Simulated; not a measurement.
# Cl4HHfO with multiplicity 2: reaction (atom abstraction by a radical), part 4 of 4

Wanted: the energy profile along the reaction (atom abstraction by a radical), from relaxed end points and a band of images. Meant to form: Cl2–O6; to break: Hf1–Cl2. The start is a guess near the saddle point, from which both ends are pulled out.

UHF/def2-SVP. The steps go on from the part before.

### 10 The band again, with other settings

crystal.atoms is end A as relaxed above, and neb.final_atoms is end B, turned to lie on A. With 4 inner images the band has 6 in all. The start path is listed, through a guess of the saddle.

Contents of input.yaml:

```yaml
crystal:
  periodic: [false, false, false]
  atoms:
    - { symbol: Hf, position_ang: [-0.010251, -0.017235, -0.236047] }
    - { symbol: Cl, position_ang: [-0.042753, -0.066078, 2.127215] }
    - { symbol: Cl, position_ang: [2.217088, -0.000901, -0.984943] }
    - { symbol: Cl, position_ang: [-1.108294, 1.91895, -0.989613] }
    - { symbol: Cl, position_ang: [-1.108554, -1.920925, -1.068088] }
    - { symbol: O, position_ang: [-0.232978, -0.363055, 6.008387] }
    - { symbol: H, position_ang: [-0.226059, -0.351858, 5.052588] }
magnetization:
  spin_polarized: true
  initial_magnetization: 1
basis:
  gaussian: { orbitals: def2-SVP }
hamiltonian:
  xc: hf
neb:
  order_check: false
  images: 4
  f_tol: 0.05
  max_iterations: 60
  climbing: false
  final_atoms:
    - { symbol: Hf, position_ang: [-0.18904756, 0.08689668, 0.3391989] }
    - { symbol: Cl, position_ang: [0.89983459, 0.35163741, 3.93562537] }
    - { symbol: Cl, position_ang: [2.18998239, 0.40537603, 0.4463583] }
    - { symbol: Cl, position_ang: [-1.08862744, 1.42308965, -1.41162254] }
    - { symbol: Cl, position_ang: [-1.79414242, -1.68129719, 0.83060163] }
    - { symbol: O, position_ang: [0.0210919, -0.35538896, 2.70539869] }
    - { symbol: H, position_ang: [-0.55089246, -1.03141562, 3.06393864] }
  initial_path:
    images:
      - { positions_ang: [[-0.010251, -0.017235, -0.236047], [-0.042753, -0.066078, 2.127215], [2.217088, -0.000901, -0.984943], [-1.108294, 1.91895, -0.989613], [-1.108554, -1.920925, -1.068088], [-0.232978, -0.363055, 6.008387], [-0.226059, -0.351858, 5.052588]] }
      - { positions_ang: [[-0.00780819, -0.0129338, -0.14191503], [-0.02406482, -0.03716913, 2.38402582], [2.27816815, -0.00469827, -0.92971111], [-1.14236111, 1.96976678, -0.93210358], [-1.14254476, -1.979181, -0.97166038], [-0.13598601, -0.2118957, 5.46871786], [-0.33720426, -0.52499087, 5.03214541]] }
      - { positions_ang: [[-0.00536539, -0.0086326, -0.04778306], [-0.00537664, -0.00826027, 2.64083664], [2.33924831, -0.00849554, -0.87447922], [-1.17642822, 2.02058355, -0.87459416], [-1.17653552, -2.037437, -0.87523275], [-0.03899402, -0.0607364, 4.92904872], [-0.44834952, -0.69812374, 5.01170282]] }
      - { positions_ang: [[-0.0411247, 0.01219373, 0.06726613], [0.18314088, 0.07528281, 3.00251871], [2.33382718, 0.07275987, -0.58821896], [-1.17249491, 1.92141148, -0.95899606], [-1.31365321, -1.98951143, -0.49549483], [0.01181996, -0.05920319, 4.26845106], [-0.51331621, -0.83403527, 4.61397295]] }
      - { positions_ang: [[-0.11508613, 0.0495452, 0.20323251], [0.54148773, 0.21346011, 3.46907204], [2.26190479, 0.23906795, -0.07093033], [-1.13056117, 1.67225057, -1.1853093], [-1.55389781, -1.83540431, 0.1675534], [0.01645593, -0.20729608, 3.48692488], [-0.53210434, -0.93272545, 3.8389558]] }
      - { positions_ang: [[-0.18904756, 0.08689668, 0.3391989], [0.89983459, 0.35163741, 3.93562537], [2.18998239, 0.40537603, 0.4463583], [-1.08862744, 1.42308965, -1.41162254], [-1.79414242, -1.68129719, 0.83060163], [0.0210919, -0.35538896, 2.70539869], [-0.55089246, -1.03141562, 3.06393864]] }
```

On the command line:

```sh
$ dft run input.yaml --threads 4 --pin off --max-ram 5120MiB --backend cpu --events-out ev --progress --plain --runs-dir out
```

Log:

```text
Warning: RAYON_NUM_THREADS=4 ignored (pool sized by the plan → 4); use --threads N
Engine: dft, aarch64-unknown-linux-gnu
Functional definition: HF
  exchange = exact_x
  correlation = 0
1219 factors; integrals over basis functions are off by at most 2.9e-4 eV
mean field evaluation 1: about -53330.3691 eV, gradient 4.0e1 eV
mean field evaluation 2: about -53330.3735 eV, gradient 4.0e1 eV
mean field evaluation 4: about -53334.1498 eV, gradient 2.9e1 eV
mean field evaluation 8: about -53349.6277 eV, gradient 2.7e0 eV
mean field evaluation 16: about -53349.6962 eV, gradient 8.4e-5 eV
mean field evaluation 32: about -53349.6962 eV, gradient 1.8e-4 eV
mean field evaluation 64: about -53349.6960 eV, gradient 1.1e-1 eV
mean field evaluation 96: about -53349.6962 eV, gradient 1.4e-3 eV
mean field evaluation 128: about -53349.6961 eV, gradient 4.6e-5 eV
mean field evaluation 160: about -53342.4535 eV, gradient 8.0e0 eV
mean field evaluation 192: about -53342.9424 eV, gradient 5.0e0 eV
mean field evaluation 224: about -53349.6962 eV, gradient 5.4e-5 eV
mean field -53349.69618579 eV, -1960.5651731049 hartree, gradient 5.0e-10 eV, S^2 0.754607; 2 other end points of the search recorded, 0 dependent functions left out
[... 6 lines left out ...]
mean field -53346.70775519 eV, -1960.4553503059 hartree, gradient 2.3e-5 eV, S^2 0.753575; 0 other end points of the search recorded, 0 dependent functions left out
[... 2 lines left out ...]
NEB end point (image 0): max|allowed force component| = 1.689e-2 eV/Å (the criterion of neb.relax_end_points is 1.000e-2)
NEB end point (image 5): max|allowed force component| = 2.793e-2 eV/Å (the criterion of neb.relax_end_points is 1.000e-2)
[... 4 lines left out ...]
mean field -53337.45894074 eV, -1960.1154626442 hartree, gradient 6.4e-6 eV, S^2 0.753096; 2 other end points of the search recorded, 0 dependent functions left out
[... 5 lines left out ...]
mean field -53346.21868554 eV, -1960.4373773277 hartree, gradient 2.0e-5 eV, S^2 0.757179; 1 other end points of the search recorded, 0 dependent functions left out
[... 8 lines left out ...]
mean field -53340.89914609 eV, -1960.2418878588 hartree, gradient 1.7e-5 eV, S^2 0.754559; 2 other end points of the search recorded, 0 dependent functions left out
[... 10 lines left out ...]
[...]
NEB iter   1: max|band force component| = 7.119e2 eV/Å  barrier→ = 176.9984 eV  barrier← = 174.0099 eV  Δτ_max = 0.2000 Å  (1959 SCF iters)
NEB iter   2: max|band force component| = 6.426e2 eV/Å  barrier→ = 159.3473 eV  barrier← = 156.3589 eV  Δτ_max = 0.2000 Å  (331 SCF iters)
[... from here on, the SCF cycles and remarks between the steps are left out, and one step in 2 is shown ...]
NEB iter   4: max|band force component| = 1.653e2 eV/Å  barrier→ = 45.0938 eV  barrier← = 42.1054 eV  Δτ_max = 0.2000 Å  (275 SCF iters)
NEB iter   6: max|band force component| = 4.217e1 eV/Å  barrier→ = 13.1189 eV  barrier← = 10.1304 eV  Δτ_max = 0.2000 Å  (326 SCF iters)
NEB iter   8: max|band force component| = 1.459e1 eV/Å  barrier→ = 7.0598 eV  barrier← = 4.0714 eV  Δτ_max = 0.2000 Å  (296 SCF iters)
NEB iter  10: max|band force component| = 5.293e0 eV/Å  barrier→ = 4.2818 eV  barrier← = 1.2933 eV  Δτ_max = 0.2000 Å  (272 SCF iters)
NEB iter  12: max|band force component| = 3.464e0 eV/Å  barrier→ = 3.7841 eV  barrier← = 0.7957 eV  Δτ_max = 0.2000 Å  (290 SCF iters)
NEB iter  14: max|band force component| = 8.920e-1 eV/Å  barrier→ = 3.4210 eV  barrier← = 0.4325 eV  Δτ_max = 0.1998 Å  (313 SCF iters)
NEB iter  16: max|band force component| = 7.917e-1 eV/Å  barrier→ = 3.3934 eV  barrier← = 0.4050 eV  Δτ_max = 0.2000 Å  (316 SCF iters)
NEB iter  18: max|band force component| = 7.268e-1 eV/Å  barrier→ = 3.4079 eV  barrier← = 0.4195 eV  Δτ_max = 0.1020 Å  (317 SCF iters)
NEB iter  20: max|band force component| = 3.133e-1 eV/Å  barrier→ = 3.4170 eV  barrier← = 0.4286 eV  Δτ_max = 0.0499 Å  (295 SCF iters)
NEB iter  22: max|band force component| = 1.402e-1 eV/Å  barrier→ = 3.4312 eV  barrier← = 0.4428 eV  Δτ_max = 0.0499 Å  (299 SCF iters)
NEB iter  24: max|band force component| = 1.572e-1 eV/Å  barrier→ = 3.4383 eV  barrier← = 0.4499 eV  Δτ_max = 0.0998 Å  (303 SCF iters)
NEB iter  26: max|band force component| = 1.609e-1 eV/Å  barrier→ = 3.4486 eV  barrier← = 0.4602 eV  Δτ_max = 0.0999 Å  (298 SCF iters)
NEB iter  28: max|band force component| = 1.383e-1 eV/Å  barrier→ = 3.4529 eV  barrier← = 0.4645 eV  Δτ_max = 0.0501 Å  (292 SCF iters)
NEB iter  30: max|band force component| = 1.171e-1 eV/Å  barrier→ = 3.4544 eV  barrier← = 0.4660 eV  Δτ_max = 0.0501 Å  (232 SCF iters)
NEB iter  32: max|band force component| = 1.517e-1 eV/Å  barrier→ = 3.4573 eV  barrier← = 0.4689 eV  Δτ_max = 0.0502 Å  (342 SCF iters)
NEB iter  34: max|band force component| = 7.083e-2 eV/Å  barrier→ = 3.4527 eV  barrier← = 0.4642 eV  Δτ_max = 0.0501 Å  (314 SCF iters)
NEB iter  36: max|band force component| = 7.451e-2 eV/Å  barrier→ = 3.4576 eV  barrier← = 0.4692 eV  Δτ_max = 0.0506 Å  (289 SCF iters)
NEB iter  38: max|band force component| = 6.836e-2 eV/Å  barrier→ = 3.4646 eV  barrier← = 0.4761 eV  Δτ_max = 0.0504 Å  (321 SCF iters)
NEB iter  40: max|band force component| = 8.895e-2 eV/Å  barrier→ = 3.4719 eV  barrier← = 0.4834 eV  Δτ_max = 0.0506 Å  (281 SCF iters)
NEB iter  42: max|band force component| = 1.957e-1 eV/Å  barrier→ = 3.4789 eV  barrier← = 0.4905 eV  Δτ_max = 0.1014 Å  (343 SCF iters)
NEB iter  44: max|band force component| = 4.436e-1 eV/Å  barrier→ = 3.4942 eV  barrier← = 0.5057 eV  Δτ_max = 0.2000 Å  (348 SCF iters)
NEB iter  46: max|band force component| = 1.071e0 eV/Å  barrier→ = 3.5351 eV  barrier← = 0.5467 eV  Δτ_max = 0.2000 Å  (316 SCF iters)
NEB iter  48: max|band force component| = 2.183e0 eV/Å  barrier→ = 3.7569 eV  barrier← = 0.7684 eV  Δτ_max = 0.2000 Å  (301 SCF iters)
NEB iter  50: max|band force component| = 3.158e0 eV/Å  barrier→ = 4.0948 eV  barrier← = 1.1064 eV  Δτ_max = 0.1983 Å  (279 SCF iters)
NEB iter  52: max|band force component| = 4.407e0 eV/Å  barrier→ = 4.3695 eV  barrier← = 1.3810 eV  Δτ_max = 0.2000 Å  (271 SCF iters)
NEB iter  54: max|band force component| = 3.310e0 eV/Å  barrier→ = 4.3574 eV  barrier← = 1.3690 eV  Δτ_max = 0.2000 Å  (330 SCF iters)
NEB iter  56: max|band force component| = 4.465e0 eV/Å  barrier→ = 3.5374 eV  barrier← = 0.5489 eV  Δτ_max = 0.2000 Å  (325 SCF iters)
NEB iter  58: max|band force component| = 4.473e0 eV/Å  barrier→ = 3.3826 eV  barrier← = 0.3942 eV  Δτ_max = 0.2000 Å  (292 SCF iters)
NEB iter  60: max|band force component| = 4.233e0 eV/Å  barrier→ = 3.3837 eV  barrier← = 0.3953 eV  Δτ_max = 0.1961 Å  (298 SCF iters)
[...]
this run last wrote the band of iteration 60 to <dir>
Error: NEB band did not converge after 60 iterations: max|band force component| = 4.23e0 eV/Å (threshold 5.0e-2); raise `neb.max_iterations` in a new run, which can start from the last band evaluated (`neb.initial_path`, with `crystal.atoms` and `neb.final_atoms` set to its first and last images), add images, or start from endpoints closer to local minima. Where this run's directory can be resumed (`checkpoint.write`), a resume goes on for up to `neb.max_iterations` more; to start a new run from the last band, take its images' positions from the `neb_iteration` event of iteration 60 (`data.images[].positions_ang`), in the event stream of the run that computed that iteration (not this run's, if it was resumed behind it). With `checkpoint.write`, `steps/00-neb/state/checkpoint.json` in the run directory holds the last saved band, under `neb.evaluated.images[].positions_ang` (a band under a hybrid functional on support functions is neither saved nor resumed: `neb.initial_path` says where its path is): check the last entry of `neb.iterations` there, which is earlier than 60 if that iteration was not saved or its write failed. If the band's step has no `state` directory and holds `state.next`, a write was cut short, and the file is under `state.next` instead (behind a loss of power it can be under `state.prev`)
this run wrote the band of iteration 60 to <dir> as well, whether or not its events were kept: a new run's `neb.initial_path` can list its `images[].positions_ang`
a run's events are kept only if it was started with --events-out <file>, and are in that file
```

It took 15 min on 4 threads of Arm Neoverse V1, shared host; peak memory 0.7 GiB.

### 11 The band, image by image

The run ended unconverged after 60 band iterations. The table shows its last band, which is no minimum-energy path. The 4 inner images lie between the fixed ends 0 and 5. Energy is taken from image 0, and the path length is the program's own coordinate along the band.

```
image  path (Å)  energy (eV)  Cl2–O6 (Å)  Hf1–Cl2 (Å)  band force (eV/Å)
    0     0.000       0.0000        3.90         2.36                  -
    1     4.276       0.0219        5.75         2.35              0.146
    2     8.539       0.4157        3.74         2.37              4.233
    3    11.271       0.5237        3.15         2.19              3.431
    4    13.966       3.3837        1.67         4.04              0.032
    5    16.662       2.9884        1.67         3.77                  -
```

image, energy (eV) and a bar:
```
        0      0.000 
        1      0.022 
        2      0.416 ####
        3      0.524 #####
        4      3.384 ##############################
        5      2.988 ##########################
```

### 12 Outcome

This closing draws on all 4 parts.

| quantity | value |
| --- | --- |
| end A | 14 moves, 0.200 eV lower |
| end B | 28 moves, 0.398 eV lower |
| first band: band | not converged after 60 iterations |
| first band: highest image of the last band | 3.31 eV above image 0 (no barrier of the system) |
| second band | not converged, 60 iterations, 4 inner images, none climbing |
| time, first and second band | 31 min and 15 min |

**Reading.** In the first band: without a converged band there is no barrier to report. Its largest force still stood at 0.09 eV/Å, against a threshold of 0.05. By distance, end A alone has Hf1–Cl2 and end B alone has Hf1–O6, Cl2–O6.
